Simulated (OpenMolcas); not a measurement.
**A workflow on GeSe (Germanium monoselenide)**

Wanted: a single-point energy (UHF/aug-cc-pVTZ), then a single-point energy (CASSCF(4,4)/aug-cc-pVTZ), then a single-point energy (CASPT2(4,4)/aug-cc-pVTZ), then a single-point energy, then the energy (SC-NEVPT2(4,4)/aug-cc-pVTZ) of GeSe (Germanium monoselenide). 

The calculation is run with OpenMolcas 26.06.

**1. The structure to begin with**

The species is GeSe (2 atoms), meant as a singlet with charge 0. SMILES: `[Ge-]#[Se+]`. The Ge1–Se2 distance was set to 2.455 Å, away from the relaxed value.

Bond lengths: Ge1–Se2 2.455 Å.

**2. A single-point energy at UHF/aug-cc-pVTZ (RICD fitting) (run 1)**

Contents of geom.xyz:

```xyz
2

Ge     0.000000     0.000000    -0.320171
Se     0.000000     0.000000     2.134629
```

Contents of step1.inp:

```
&GATEWAY
BasLib = $CurrDir
Coord = geom.xyz
Basis = aug-cc-pVTZ
Group = NoSym
RICD
&SEWARD
&SCF
UHF
Scramble = 0.25
PrOrbitals = 1 1
```

The basis set aug-cc-pVTZ is read from a file made from the Basis Set Exchange's data (not shown).

On the command line:

```bash
$ export MOLCAS_MEM=1860
$ pymolcas step1.inp > step1.log
```

Output:

```text
--- Start Module: gateway ---
[...]
--- Stop Module: gateway /rc=_RC_ALL_IS_WELL_ ---
[...]
--- Start Module: seward ---
[...]
      Basis functions          118
--- Stop Module: seward /rc=_RC_ALL_IS_WELL_ ---
[...]
--- Start Module: scf ---
[...]
       Convergence after  66 Iterations
[...]
::    Total SCF energy                              -4475.3027519580
[...]
      Total spin, S                                     0.4124601692
[...]
      Total electronic charge=   66.000000
      Total            charge=   -0.000000
[...]
      Dipole Moment (debye):
      Origin of the operator (angstrom)=    0.0000    0.0000    0.9551
                   X= -1.5567E-05               Y=  1.0866E-05               Z= -2.6557E+00           Total=  2.6557E+00
      Quadrupole Moment (debye*angstrom):
[...]
--- Stop Module: scf /rc=_RC_ALL_IS_WELL_ ---
[...]
```

Run time: 41 s. Hardware: 1 thread of Arm Neoverse V1, shared host; peak memory 0.17 GiB.

**3. The energy at CASSCF(4,4)/aug-cc-pVTZ (RICD fitting) (run 2)**

geom.xyz is that of step 2.

Contents of step2.inp:

```
* GeSe CASSCF

&GATEWAY
  BasLib=$CurrDir
  Coord=geom.xyz
  Basis=aug-cc-pVTZ
  Group=NoSym
  RICD

&SEWARD

&RASSCF
  FileOrb=$CurrDir/step1.UnaOrb
  Spin=1
  Nactel=4 0 0
  Inactive=31
  Ras2=4
  OrbListing=NoCore
```

The basis set aug-cc-pVTZ is read from a file made from the Basis Set Exchange's data (not shown).

On the command line:

```bash
$ export MOLCAS_MEM=1860
$ pymolcas step2.inp > step2.log
```

Output:

```text
--- Start Module: gateway ---
[...]
--- Stop Module: gateway /rc=_RC_ALL_IS_WELL_ ---
[...]
--- Start Module: seward ---
[...]
      Basis functions          118
--- Stop Module: seward /rc=_RC_ALL_IS_WELL_ ---
[...]
--- Start Module: rasscf ---
[...]
      Number of active orbitals                  4
[...]
      Spin quantum number                      0.0
[...]
      Active orbitals                            4
[...]
      Number of CSFs                            20
[...]
      Number of root(s) required                 1
[...]
      Convergence after 14 iterations
[...]
      printout of CI-coefficients larger than  0.05 for root  1
      energy=   -4475.343469
      conf/sym  1111     Coeff  Weight
             1  2200  -0.94988 0.90227
             6  2020   0.16418 0.02696
            10  udud  -0.14528 0.02111
            14  0202   0.16418 0.02696
            15  uudd  -0.12159 0.01478
            16  u02d  -0.05099 0.00260
[...]
      Natural orbitals and occupation numbers for root  1
      sym 1:   1.899787   1.899787   0.100213   0.100213
      ************************************************************************************************************************
      *                                                    Final results                                                     *
[...]
::    RASSCF root number  1 Total energy:  -4475.34346911
[...]
      Total electronic charge=   66.000000
      Total            charge=   -0.000000
[...]
      Dipole Moment (debye):
      Origin of the operator (angstrom)=    0.0000    0.0000    0.9551
                   X= -1.7312E-05               Y=  1.2274E-05               Z= -2.5819E+00           Total=  2.5819E+00
      Quadrupole Moment (debye*angstrom):
[...]
--- Stop Module: rasscf /rc=_RC_ALL_IS_WELL_ ---
[...]
```

Wall time 16 s (1 thread of Arm Neoverse V1, shared host); peak memory 0.17 GiB.

**4. A single-point energy at CASPT2(4,4)/aug-cc-pVTZ (RICD fitting) (run 3)**

geom.xyz is that of step 3.

Contents of step3.input:

```
&GATEWAY
 BASLIB=$CurrDir
 COORD=geom.xyz
 BASIS=aug-cc-pVTZ
 GROUP=NoSym
 RICD

&SEWARD

&RASSCF
 FILEORB=$CurrDir/step2.RasOrb
 SPIN=1
 NACTEL=4 0 0
 INACTIVE=31
 RAS2=4
 ORBLISTING=NoCore

&CASPT2
 IPEA=0.25
 IMAGINARY=0.1
 FROZEN=18
```

The basis set aug-cc-pVTZ is read from a file made from the Basis Set Exchange's data (not shown).

On the command line:

```bash
$ export MOLCAS_MEM=1860
$ pymolcas step3.input > step3.log
```

Output:

```text
--- Start Module: gateway ---
[...]
--- Stop Module: gateway /rc=_RC_ALL_IS_WELL_ ---
[...]
      Basis functions          118
[...]
--- Start Module: rasscf ---
[...]
      Number of active orbitals                  4
[...]
      Spin quantum number                      0.0
[...]
      Active orbitals                            4
[...]
      Number of CSFs                            20
[...]
      Number of root(s) required                 1
[...]
      Convergence after  4 iterations
[...]
      printout of CI-coefficients larger than  0.05 for root  1
      energy=   -4475.343469
      conf/sym  1111     Coeff  Weight
             1  2200  -0.94987 0.90226
             6  2020   0.16420 0.02696
            10  udud  -0.14529 0.02111
            14  0202   0.16420 0.02696
            15  uudd  -0.12159 0.01478
            16  u02d  -0.05098 0.00260
[...]
      Natural orbitals and occupation numbers for root  1
      sym 1:   1.899778   1.899778   0.100222   0.100222
      ************************************************************************************************************************
      *                                                    Final results                                                     *
[...]
::    RASSCF root number  1 Total energy:  -4475.34346912
[...]
      Total electronic charge=   66.000000
      Total            charge=   -0.000000
[...]
      Dipole Moment (debye):
      Origin of the operator (angstrom)=    0.0000    0.0000    0.9551
                   X= -1.5701E-05               Y=  1.1075E-05               Z= -2.5820E+00           Total=  2.5820E+00
      Quadrupole Moment (debye*angstrom):
[...]
      E2 (Variational):          -0.3483626384
      Total energy:           -4475.6918317568
[...]
      Reference weight:           0.87612
[...]
::    CASPT2 Root  1     Total energy:  -4475.69183176
[...]
```

Wall time 14 s (1 thread of Arm Neoverse V1, shared host); peak memory 0.17 GiB.

**5. The energy at CASPT2[IPEA 0](4,4)/aug-cc-pVTZ (RICD fitting) (run 4)**

geom.xyz is that of step 4.

Contents of step4.inp:

```
* GeSe CASPT2
>>> EXPORT MOLCAS_PRINT=2

&gateway
 baslib
 $CurrDir
 coord
 geom.xyz
 basis
 aug-cc-pVTZ
 group
 NoSym
 ricd

&seward

&rasscf
 fileorb
 $CurrDir/step2.RasOrb
 spin
 1
 nactel
 4 0 0
 inactive
 31
 ras2
 4
 orblisting
 NoCore

&caspt2
 ipea
 0
 imaginary
 0.1
 frozen
 18
```

The basis set aug-cc-pVTZ is read from a file made from the Basis Set Exchange's data (not shown).

On the command line:

```bash
$ export MOLCAS_MEM=1860
$ pymolcas step4.inp > step4.log
```

Output:

```text
--- Start Module: gateway ---
[...]
--- Stop Module: gateway /rc=_RC_ALL_IS_WELL_ ---
[...]
      Basis functions          118
[...]
--- Start Module: rasscf ---
[...]
      Number of active orbitals                  4
[...]
      Spin quantum number                      0.0
[...]
      Active orbitals                            4
[...]
      Number of CSFs                            20
[...]
      Number of root(s) required                 1
[...]
      Convergence after  4 iterations
[...]
      printout of CI-coefficients larger than  0.05 for root  1
      energy=   -4475.343469
      conf/sym  1111     Coeff  Weight
             1  2200  -0.94987 0.90226
             6  2020   0.16420 0.02696
            10  udud  -0.14529 0.02111
            14  0202   0.16420 0.02696
            15  uudd  -0.12159 0.01478
            16  u02d  -0.05098 0.00260
[...]
      Natural orbitals and occupation numbers for root  1
      sym 1:   1.899778   1.899778   0.100222   0.100222
      ************************************************************************************************************************
      *                                                    Final results                                                     *
[...]
::    RASSCF root number  1 Total energy:  -4475.34346912
[...]
      Total electronic charge=   66.000000
      Total            charge=   -0.000000
[...]
      Dipole Moment (debye):
      Origin of the operator (angstrom)=    0.0000    0.0000    0.9551
                   X= -1.5701E-05               Y=  1.1075E-05               Z= -2.5820E+00           Total=  2.5820E+00
      Quadrupole Moment (debye*angstrom):
[...]
      E2 (Variational):          -0.3520638513
      Total energy:           -4475.6955329697
[...]
      Reference weight:           0.87206
[...]
::    CASPT2 Root  1     Total energy:  -4475.69553297
[...]
```

It took 14 s on 1 thread of Arm Neoverse V1, shared host; peak memory 0.17 GiB.

**6. A single-point energy at SC-NEVPT2(4,4)/aug-cc-pVTZ (RICD fitting) (run 5)**

geom.xyz is that of step 5.

Contents of step5.input:

```
* GeSe NEVPT2
&GATEWAY
BasLib = $CurrDir
Coord = geom.xyz
Basis = aug-cc-pVTZ
Group = NoSym
RICD
&SEWARD
&RASSCF
FileOrb = $CurrDir/step2.RasOrb
Spin = 1
Nactel = 4 0 0
Inactive = 31
Ras2 = 4
OrbListing = NoCore
&CASPT2
SC-NEVPT2
Frozen = 18
```

The basis set aug-cc-pVTZ is read from a file made from the Basis Set Exchange's data (not shown).

On the command line:

```bash
$ export MOLCAS_MEM=1860
$ pymolcas step5.input > step5.log
```

Output:

```text
--- Start Module: gateway ---
[...]
--- Stop Module: gateway /rc=_RC_ALL_IS_WELL_ ---
[...]
      Basis functions          118
[...]
      Number of active orbitals                  4
[...]
      Spin quantum number                      0.0
[...]
      Active orbitals                            4
[...]
      Number of CSFs                            20
[...]
      Number of root(s) required                 1
[...]
      Convergence after  4 iterations
[...]
      printout of CI-coefficients larger than  0.05 for root  1
      energy=   -4475.343469
      conf/sym  1111     Coeff  Weight
             1  2200  -0.94987 0.90226
             6  2020   0.16420 0.02696
            10  udud  -0.14529 0.02111
            14  0202   0.16420 0.02696
            15  uudd  -0.12159 0.01478
            16  u02d  -0.05098 0.00260
[...]
      Natural orbitals and occupation numbers for root  1
      sym 1:   1.899778   1.899778   0.100222   0.100222
      ************************************************************************************************************************
      *                                                    Final results                                                     *
[...]
::    RASSCF root number  1 Total energy:  -4475.34346912
[...]
      Total electronic charge=   66.000000
      Total            charge=   -0.000000
[...]
      Dipole Moment (debye):
      Origin of the operator (angstrom)=    0.0000    0.0000    0.9551
                   X= -1.5701E-05               Y=  1.1075E-05               Z= -2.5820E+00           Total=  2.5820E+00
      Quadrupole Moment (debye*angstrom):
[...]
      E2 (Variational):          -0.3477809451
[...]
      E2 (Variational):          -0.3473766550
      Total energy:           -4475.6908457733
[...]
      Reference weight:           0.87532
[...]
::    SC-NEVPT2 Root  1     Total energy:  -4475.69084577
[...]
```

It took 13 s on 1 thread of Arm Neoverse V1, shared host; peak memory 0.17 GiB.

**7. Summary of results**

| quantity | value |
| --- | --- |
| run 1, UHF/aug-cc-pVTZ: total energy | -4475.30275 Eh |
| run 1, UHF/aug-cc-pVTZ: dipole moment | 2.66 D |
| run 1, UHF/aug-cc-pVTZ: HOMO energy | -8.28 eV |
| run 1, UHF/aug-cc-pVTZ: LUMO energy | -0.55 eV |
| run 1, UHF/aug-cc-pVTZ: HOMO–LUMO gap | 7.72 eV |
| run 1, UHF/aug-cc-pVTZ: ⟨S²⟩ | 0.583 |
| run 2, CASSCF(4,4)/aug-cc-pVTZ: total energy | -4475.34347 Eh |
| run 2, CASSCF(4,4)/aug-cc-pVTZ: dipole moment (CASSCF density) | 2.58 D |
| run 3, CASPT2(4,4)/aug-cc-pVTZ: total energy | -4475.69183 Eh |
| run 3, CASPT2(4,4)/aug-cc-pVTZ: dipole moment (CASSCF density) | 2.58 D |
| run 4, CASPT2[IPEA 0](4,4)/aug-cc-pVTZ: total energy | -4475.69553 Eh |
| run 4, CASPT2[IPEA 0](4,4)/aug-cc-pVTZ: dipole moment (CASSCF density) | 2.58 D |
| run 5, SC-NEVPT2(4,4)/aug-cc-pVTZ: total energy | -4475.69085 Eh |
| run 5, SC-NEVPT2(4,4)/aug-cc-pVTZ: dipole moment (CASSCF density) | 2.58 D |

What this shows: ⟨S²⟩ (run 1, UHF/aug-cc-pVTZ) is 0.58 where a pure singlet has 0.00: the reference is spin-contaminated.
